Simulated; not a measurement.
Write a Python script for the program's Python interface that makes a scan of the bond length of AlI. Settings (for the species named): CCSD(T), def2-TZVP basis, multiplicity 1.

| atom | x (Å) | y (Å) | z (Å) |
| --- | --- | --- | --- |
| Al | 0.0000 | 0.0000 | 0.0000 |
| I | 0.0000 | 0.0000 | 2.5050 |

Script `run_scan.py`:
```python
"""Potential curve of AlI along one bond."""

import logging
import sys
import warnings

import dft as az
from ase.data import atomic_masses, atomic_numbers
import numpy as np

logging.basicConfig(stream=sys.stdout, format="%(levelname)s %(message)s")
log = logging.getLogger("run")
log.setLevel(logging.INFO)

warnings.simplefilter("ignore", az.DeckWarning)

geometry_ang = [
    ("Al", (0.0, 0.0, 0.0)),
    ("I", (0.0, 0.0, 2.505)),
]
ali = az.Crystal.molecule()
for symbol, xyz in geometry_ang:
    ali = ali.atom(symbol, xyz)

symbols = [site.symbol for site in ali.cartesian_sites]
start = np.array([site.position_ang for site in ali.cartesian_sites])
axis = (start[1] - start[0]) / np.linalg.norm(start[1] - start[0])
moving = [1]
lengths, energies = [2.204, 2.305, 2.405, 2.505, 2.605, 2.705, 2.806, 2.956], []
for length in lengths:
    xyz = start.copy()
    xyz[moving] += (length - np.linalg.norm(start[1] - start[0])) * axis
    point = az.Crystal.molecule()
    for symbol, place in zip(symbols, xyz):
        point = point.atom(symbol, place.tolist())
    model = (
        point.calculation()
        .basis(gaussian="def2-TZVP")
        .correlation("ccsd_t", electrons="valence")
    )
    report = model.run(threads=1, backend="cpu").report
    energies.append(report["free_energy_ev"])
    log.info(f"r = {length:6.3f} A  E = {energies[-1]:.5f} eV  <S^2> = {abs(report['mean_field']['state']['spin_squared']):.3f}")

# quartic fit about the minimum
fit = np.polynomial.Polynomial.fit(lengths, np.array(energies) - min(energies), 4).convert()
roots = [r.real for r in fit.deriv().roots() if abs(r.imag) < 1e-9 and fit.deriv(2)(r.real) > 0]
r_e = min(roots, key=lambda r: abs(r - lengths[int(np.argmin(energies))]))
log.info(f"minimum of the fit at {r_e:.4f} A, force constant {fit.deriv(2)(r_e):.2f} eV/A^2")
m1, m2 = (atomic_masses[atomic_numbers[s]] for s in symbols)
mu = m1 * m2 / (m1 + m2)
log.info(f"harmonic wavenumber {521.4709 * np.sqrt(fit.deriv(2)(r_e) / mu):.0f} 1/cm, rotational constant {16.857629 / (mu * r_e ** 2):.4f} 1/cm")
```

```console
$ python run_scan.py
INFO r =  2.204 A  E = -14671.04052 eV  <S^2> = 0.000
INFO r =  2.305 A  E = -14671.47843 eV  <S^2> = 0.000
INFO r =  2.405 A  E = -14671.71231 eV  <S^2> = 0.000
INFO r =  2.505 A  E = -14671.80615 eV  <S^2> = 0.000
INFO r =  2.605 A  E = -14671.80189 eV  <S^2> = 0.000
INFO r =  2.705 A  E = -14671.72961 eV  <S^2> = 0.000
INFO r =  2.806 A  E = -14671.60958 eV  <S^2> = 0.000
INFO r =  2.956 A  E = -14671.37721 eV  <S^2> = 0.000
INFO minimum of the fit at 2.5464 A, force constant 8.39 eV/A^2
INFO harmonic wavenumber 320 1/cm, rotational constant 0.1168 1/cm
```

The lowest point is at 2.505 Å. At the shortest distance (2.20 Å) the energy is 0.77 eV higher, at the longest (2.96 Å) 0.43 eV.

Caveats:
- The settings weren't tested for convergence.
- The basis set is modest, and single-reference methods fail as a bond breaks.
- def2 sets replace the cores of elements past krypton by effective core potentials.
- The orbitals are restricted, so S² is zero by construction.
- S² is that of the Hartree-Fock reference.
- The spin state was assumed, and another may lie lower.
- Hardware and time: 20 s on 1 thread of Intel(R) Xeon(R) 6975P-C (Granite Rapids), with other jobs on the host, peak memory 0.3 GiB.

(Lines on the test bed's own set-up are left out of the output.)
